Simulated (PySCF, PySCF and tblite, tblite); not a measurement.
**C₄H₅Br: conformers and averaged spectra**

Aim: find the conformers of C₄H₅Br (`C#CCCBr`), weigh them, and average their properties.

Computed with tblite 0.8.0 (tight binding) and PySCF 2.14.0 (DFT, with response routines of our own); each step states its level. Atoms count from 0 throughout.

### Step 1. The molecule as given

10 atoms, charge 0, multiplicity 1; geometry from: MMFF94s geometry.

Bonds of the start (Å): C0–C1 1.21, C0–H5 1.05, C1–C2 1.46, C2–C3 1.53, C2–H6 1.10, C2–H7 1.09, C3–Br4 1.95, C3–H8 1.10, C3–H9 1.08.

### Step 2. GFN2-xTB relaxation, conformer 1

Job settings and geometry (Å):

```
{"job": {"xc": "GFN2-xTB", "basis": "xTB", "kind": "relax"}, "charge": 0, "multiplicity": 1}
C      2.368100    -0.210300     0.101900
C      1.171700    -0.383300    -0.007700
C     -0.262400    -0.617800    -0.118000
C     -1.025800     0.710600    -0.178000
Br    -2.938800     0.368700    -0.325400
H      3.405200    -0.051400     0.189500
H     -0.472000    -1.195900    -1.030900
H     -0.612700    -1.214000     0.729600
H     -0.881700     1.288000     0.744000
H     -0.742700     1.310000    -1.028500
```

Started as:

```sh
OMP_NUM_THREADS=1 python ens_run.py task.json out
```

This one command runs the whole study; its stages follow in the order run.

Standard output:

```text
step      E/eV     max force
  0    -411.43182    1.763
  1    -411.37818    4.539
  2    -411.45262    0.239
  3    -411.45483    0.170
  4    -411.45770    0.108
  5    -411.45823    0.075
  6    -411.45909    0.049
  7    -411.45924    0.035
  8    -411.45924    0.035
  9    -411.45929    0.043
 10    -411.45945    0.069
 11    -411.45955    0.038
 12    -411.45970    0.055
 13    -411.45983    0.055
 14    -411.45999    0.057
 15    -411.46018    0.048
 16    -411.46036    0.050
 17    -411.46052    0.039
 18    -411.46067    0.045
 19    -411.46082    0.036
 20    -411.46094    0.028
 21    -411.46105    0.030
 22    -411.46116    0.028
 23    -411.46126    0.025
 24    -411.46133    0.021
 25    -411.46138    0.018
 26    -411.46141    0.015
 27    -411.46144    0.017
 28    -411.46146    0.014
 29    -411.46147    0.007
 30    -411.46147    0.008
 31    -411.46148    0.007
 32    -411.46148    0.008
 33    -411.46149    0.005
 34    -411.46149    0.003
```

Gain 0.030 eV; displacement 0.04 Å root mean square.

**GFN2-xTB relaxation, conformer 2**

Job settings and geometry (Å):

```
{"job": {"xc": "GFN2-xTB", "basis": "xTB", "kind": "relax"}, "charge": 0, "multiplicity": 1}
C      2.093600     0.829200    -0.486600
C      1.154400     0.131100    -0.199800
C      0.036200    -0.744900     0.178000
C     -1.304900    -0.003300     0.107600
Br    -1.507500     1.206100     1.634400
H      2.901200     1.460100    -0.745900
H     -0.004000    -1.576400    -0.535500
H      0.199100    -1.167400     1.173200
H     -1.416700     0.584900    -0.790500
H     -2.142500    -0.714800     0.200700
```

Standard output:

```text
step      E/eV     max force
  0    -411.39583    0.861
  1    -411.40609    1.309
  2    -411.40958    0.900
  3    -411.41857    0.259
  4    -411.42106    0.144
  5    -411.42311    0.152
  6    -411.42373    0.080
  7    -411.42429    0.067
  8    -411.42459    0.052
  9    -411.42481    0.048
 10    -411.42502    0.052
 11    -411.42530    0.053
 12    -411.42564    0.064
 13    -411.42608    0.067
 14    -411.42659    0.066
 15    -411.42715    0.074
 16    -411.42773    0.059
 17    -411.42827    0.068
 18    -411.42879    0.079
 19    -411.42925    0.064
 20    -411.42964    0.063
 21    -411.42998    0.069
 22    -411.43027    0.056
 23    -411.43048    0.046
 24    -411.43062    0.030
 25    -411.43062    0.030
 26    -411.43067    0.039
 27    -411.43078    0.089
 28    -411.43087    0.033
 29    -411.43094    0.035
 30    -411.43105    0.043
 31    -411.43112    0.029
 32    -411.43120    0.024
 33    -411.43129    0.032
 34    -411.43138    0.035
 35    -411.43145    0.030
 36    -411.43152    0.034
 37    -411.43158    0.027
 38    -411.43163    0.026
 39    -411.43169    0.022
 40    -411.43174    0.029
 41    -411.43180    0.033
 42    -411.43188    0.027
 43    -411.43196    0.025
 44    -411.43204    0.023
 45    -411.43211    0.025
 46    -411.43217    0.026
 47    -411.43222    0.025
 48    -411.43226    0.020
 49    -411.43230    0.018
 50    -411.43234    0.015
 51    -411.43237    0.017
 52    -411.43239    0.015
 53    -411.43241    0.015
 54    -411.43243    0.012
 55    -411.43245    0.016
 56    -411.43247    0.015
 57    -411.43248    0.010
 58    -411.43249    0.006
 59    -411.43249    0.009
 60    -411.43250    0.012
 61    -411.43251    0.011
 62    -411.43252    0.007
 63    -411.43252    0.006
 64    -411.43253    0.007
 65    -411.43253    0.010
 66    -411.43254    0.010
 67    -411.43255    0.008
 68    -411.43255    0.008
 69    -411.43256    0.009
 70    -411.43257    0.010
 71    -411.43257    0.007
 72    -411.43257    0.004
```

Gain 0.037 eV; displacement 0.10 Å root mean square.

### Step 3. DFT optimisation, start 1: PBE0-D3(BJ)/def2-SVP

Job settings and geometry (Å):

```
{"job": {"kind": "geom", "xc": "PBE0", "basis": "def2-SVP", "d3": "d3bj", "grid": 1, "maxiter": 40}, "charge": 0, "multiplicity": 1}
C      2.327592    -0.179207     0.096460
C      1.156705    -0.403735    -0.001374
C     -0.268662    -0.638539    -0.121795
C     -1.003335     0.694451    -0.166870
Br    -2.933839     0.418876    -0.325981
H      3.358093    -0.004527     0.182383
H     -0.466442    -1.208417    -1.034683
H     -0.613062    -1.229485     0.732258
H     -0.845937     1.268036     0.745997
H     -0.702230     1.287201    -1.030047
```

Standard output:

```text
step      E/eV     max force
  0    -74249.25276   1.2552
  1    -74249.28954   0.1732
  2    -74249.29004   0.0157
```

It took 8.1 s on 1 thread of AMD EPYC 9R45, shared host; peak memory 0.44 GiB.

Gain 0.037 eV; displacement 0.03 Å root mean square.

### Step 4. DFT optimisation, start 2: PBE0-D3(BJ)/def2-SVP

Job settings and geometry (Å):

```
{"job": {"kind": "geom", "xc": "PBE0", "basis": "def2-SVP", "d3": "d3bj", "grid": 1, "maxiter": 40}, "charge": 0, "multiplicity": 1}
C      2.031088     0.856923    -0.434974
C      1.147523     0.093429    -0.177188
C      0.033795    -0.777931     0.142003
C     -1.288100    -0.021663     0.120483
Br    -1.362426     1.329371     1.534989
H      2.821676     1.508814    -0.657649
H     -0.017013    -1.584998    -0.596867
H      0.196724    -1.223659     1.128038
H     -1.423948     0.514859    -0.817902
H     -2.130436    -0.690490     0.294741
```

Standard output:

```text
step      E/eV     max force
  0    -74249.21049   1.2333
  1    -74249.25393   0.3813
  2    -74249.25511   0.2987
  3    -74249.25665   0.0403
  4    -74249.25673   0.0177
```

Run time: 13 s. Hardware: 1 thread of AMD EPYC 9R45, shared host; peak memory 0.45 GiB.

Gain 0.046 eV; displacement 0.06 Å root mean square.

### Step 5. Shieldings, conformer 1: PBE0/pcSseg-1

Job settings and geometry (Å):

```
{"job": {"xc": "PBE0", "basis": "pcSseg-1", "kind": "nmr", "pop": true}, "charge": 0, "multiplicity": 1}
C      2.355695    -0.192316     0.099006
C      1.168162    -0.406295    -0.001487
C     -0.267517    -0.625747    -0.122299
C     -1.022738     0.695187    -0.168691
Br    -2.935781     0.404358    -0.324661
H      3.411453    -0.012813     0.188600
H     -0.482709    -1.208646    -1.032964
H     -0.627115    -1.229260     0.727338
H     -0.866310     1.280652     0.745731
H     -0.724257     1.299534    -1.034224
```

Standard output:

```text
coarse grid: 40416 points
cycle   1  E = -2728.7020702393  dE = -7.460e-01  |g| = 7.314e-01  |ddm| = 3.153e+00
cycle   2  E = -2728.7120338443  dE = -9.964e-03  |g| = 4.050e-01  |ddm| = 7.945e-01
cycle   3  E = -2728.7295885492  dE = -1.755e-02  |g| = 1.441e-01  |ddm| = 4.059e-01
cycle   4  E = -2728.7329820228  dE = -3.393e-03  |g| = 8.410e-02  |ddm| = 1.563e-01
cycle   5  E = -2728.7346767471  dE = -1.695e-03  |g| = 1.111e-02  |ddm| = 6.289e-02
cycle   6  E = -2728.7347056969  dE = -2.895e-05  |g| = 2.982e-03  |ddm| = 1.132e-02
cycle   7  E = -2728.7347077650  dE = -2.068e-06  |g| = 7.960e-04  |ddm| = 3.718e-03
final grid: 84768 points
cycle   8  E = -2728.7347471268  dE =  1.228e-07  |g| = 1.159e-03  |ddm| = 2.670e-03
cycle   9  E = -2728.7347467793  dE =  3.475e-07  |g| = 1.699e-03  |ddm| = 2.920e-03
cycle  10  E = -2728.7347474528  dE = -6.735e-07  |g| = 8.253e-05  |ddm| = 1.626e-03
cycle  11  E = -2728.7347474545  dE = -1.662e-09  |g| = 1.995e-05  |ddm| = 1.009e-04
cycle  12  E = -2728.7347474546  dE = -6.730e-11  |g| = 1.050e-05  |ddm| = 1.876e-05
converged SCF energy = -2728.7347474546

GIAO shielding tensors (ppm)
atom      isotropic    diamagn.    paramagn.     s11        s22        s33       span
  0 C      107.706     257.809    -150.103     34.339     36.875    251.905    217.565
  1 C      101.028     260.115    -159.086      2.115      4.269    296.700    294.585
  2 C      158.876     247.938     -89.062    136.535    155.070    185.022     48.486
  3 C      144.881     244.269     -99.388    115.931    144.619    174.094     58.164
  4 Br    2304.112    3120.750    -816.638   1814.443   2076.390   3021.504   1207.061
  5 H       29.304      32.537      -3.233     24.231     24.240     39.439     15.208
  6 H       28.805      27.148       1.657     23.008     30.328     33.079     10.072
  7 H       28.806      27.401       1.405     23.000     30.348     33.071     10.071
  8 H       28.029      28.160      -0.131     21.168     28.106     34.814     13.646
  9 H       28.027      28.070      -0.043     21.169     28.101     34.811     13.642
```

It took 7.4 s on 1 thread of AMD EPYC 9R45, shared host; peak memory 0.66 GiB.

Key values: HOMO -7.99 eV, LUMO -0.26 eV; dipole 1.43 D.

### Step 6. Single-point energy, conformer 1: PBE0/def2-TZVP

Changed since step 5:

```diff
@@ -1,2 +1,2 @@
-{"job": {"xc": "PBE0", "basis": "pcSseg-1", "kind": "nmr", "pop": true}, "charge": 0, "multiplicity": 1}
+{"job": {"xc": "PBE0", "basis": "def2-TZVP", "kind": "sp"}, "charge": 0, "multiplicity": 1}
 C      2.355695    -0.192316     0.099006
```

Standard output:

```text
coarse grid: 40416 points
cycle   1  E = -2729.0547927570  dE = -6.012e-01  |g| = 4.071e-01  |ddm| = 3.145e+00
cycle   2  E = -2729.0616334685  dE = -6.841e-03  |g| = 3.232e-01  |ddm| = 8.357e-01
cycle   3  E = -2729.0829886414  dE = -2.136e-02  |g| = 9.142e-02  |ddm| = 3.465e-01
cycle   4  E = -2729.0846043982  dE = -1.616e-03  |g| = 4.771e-02  |ddm| = 7.956e-02
cycle   5  E = -2729.0851505642  dE = -5.462e-04  |g| = 9.912e-03  |ddm| = 4.297e-02
cycle   6  E = -2729.0851718684  dE = -2.130e-05  |g| = 3.335e-03  |ddm| = 1.080e-02
cycle   7  E = -2729.0851746689  dE = -2.801e-06  |g| = 6.141e-04  |ddm| = 4.673e-03
final grid: 84768 points
cycle   8  E = -2729.0852356669  dE =  2.398e-08  |g| = 8.620e-04  |ddm| = 6.245e-03
cycle   9  E = -2729.0852354584  dE =  2.085e-07  |g| = 1.279e-03  |ddm| = 2.992e-03
cycle  10  E = -2729.0852358469  dE = -3.885e-07  |g| = 9.194e-05  |ddm| = 1.657e-03
cycle  11  E = -2729.0852358489  dE = -1.934e-09  |g| = 3.177e-05  |ddm| = 9.813e-05
cycle  12  E = -2729.0852358491  dE = -2.428e-10  |g| = 8.634e-06  |ddm| = 3.356e-05
converged SCF energy = -2729.0852358491
```

Wall time 5.4 s (1 thread of AMD EPYC 9R45, shared host); peak memory 0.81 GiB.

This run: HOMO -7.98 eV, LUMO -0.31 eV; dipole 1.40 D.

### Step 7. Shieldings, conformer 2: PBE0/pcSseg-1

Job settings and geometry (Å):

```
{"job": {"xc": "PBE0", "basis": "pcSseg-1", "kind": "nmr", "pop": false}, "charge": 0, "multiplicity": 1}
C      2.098619     0.843360    -0.449086
C      1.164615     0.123672    -0.176389
C      0.030930    -0.734051     0.140497
C     -1.313472    -0.023396     0.139680
Br    -1.451324     1.310047     1.542425
H      2.928275     1.484404    -0.683400
H     -0.023862    -1.549595    -0.603520
H      0.193144    -1.216991     1.118612
H     -1.489289     0.504569    -0.806174
H     -2.128753    -0.737365     0.313030
```

Standard output:

```text
coarse grid: 40416 points
cycle   1  E = -2728.6980653033  dE = -7.399e-01  |g| = 7.333e-01  |ddm| = 3.048e+00
cycle   2  E = -2728.7081914015  dE = -1.013e-02  |g| = 4.073e-01  |ddm| = 7.852e-01
cycle   3  E = -2728.7270177551  dE = -1.883e-02  |g| = 1.551e-01  |ddm| = 4.141e-01
cycle   4  E = -2728.7312977799  dE = -4.280e-03  |g| = 8.753e-02  |ddm| = 1.617e-01
cycle   5  E = -2728.7331026405  dE = -1.805e-03  |g| = 1.276e-02  |ddm| = 6.331e-02
cycle   6  E = -2728.7331390603  dE = -3.642e-05  |g| = 3.642e-03  |ddm| = 1.187e-02
cycle   7  E = -2728.7331422419  dE = -3.182e-06  |g| = 6.790e-04  |ddm| = 4.185e-03
final grid: 84768 points
cycle   8  E = -2728.7331417665  dE =  6.079e-08  |g| = 9.197e-04  |ddm| = 3.142e-03
cycle   9  E = -2728.7331415654  dE =  2.010e-07  |g| = 1.321e-03  |ddm| = 2.180e-03
cycle  10  E = -2728.7331419760  dE = -4.105e-07  |g| = 8.003e-05  |ddm| = 1.205e-03
cycle  11  E = -2728.7331419777  dE = -1.739e-09  |g| = 1.153e-05  |ddm| = 9.506e-05
cycle  12  E = -2728.7331419778  dE = -3.820e-11  |g| = 3.449e-06  |ddm| = 1.358e-05
converged SCF energy = -2728.7331419778

GIAO shielding tensors (ppm)
atom      isotropic    diamagn.    paramagn.     s11        s22        s33       span
  0 C      106.838     257.461    -150.623     30.192     36.621    253.700    223.508
  1 C      100.428     262.550    -162.122      1.016      6.826    293.442    292.426
  2 C      158.794     245.074     -86.280    147.269    155.584    173.528     26.258
  3 C      142.329     244.514    -102.185    113.544    149.096    164.347     50.802
  4 Br    2319.041    3121.628    -802.587   1818.007   2119.285   3019.829   1201.822
  5 H       29.284      32.507      -3.222     23.959     24.355     39.539     15.579
  6 H       28.684      27.155       1.529     22.742     27.384     35.926     13.184
  7 H       28.791      26.876       1.914     24.426     27.804     34.141      9.715
  8 H       27.933      28.024      -0.090     21.601     26.711     35.488     13.887
  9 H       28.007      27.775       0.232     20.713     27.417     35.890     15.176
```

It took 6.6 s on 1 thread of AMD EPYC 9R45, shared host; peak memory 0.81 GiB.

In short: HOMO -7.78 eV, LUMO 0.05 eV; dipole 1.98 D.

(Continued in part 2 of 2.)
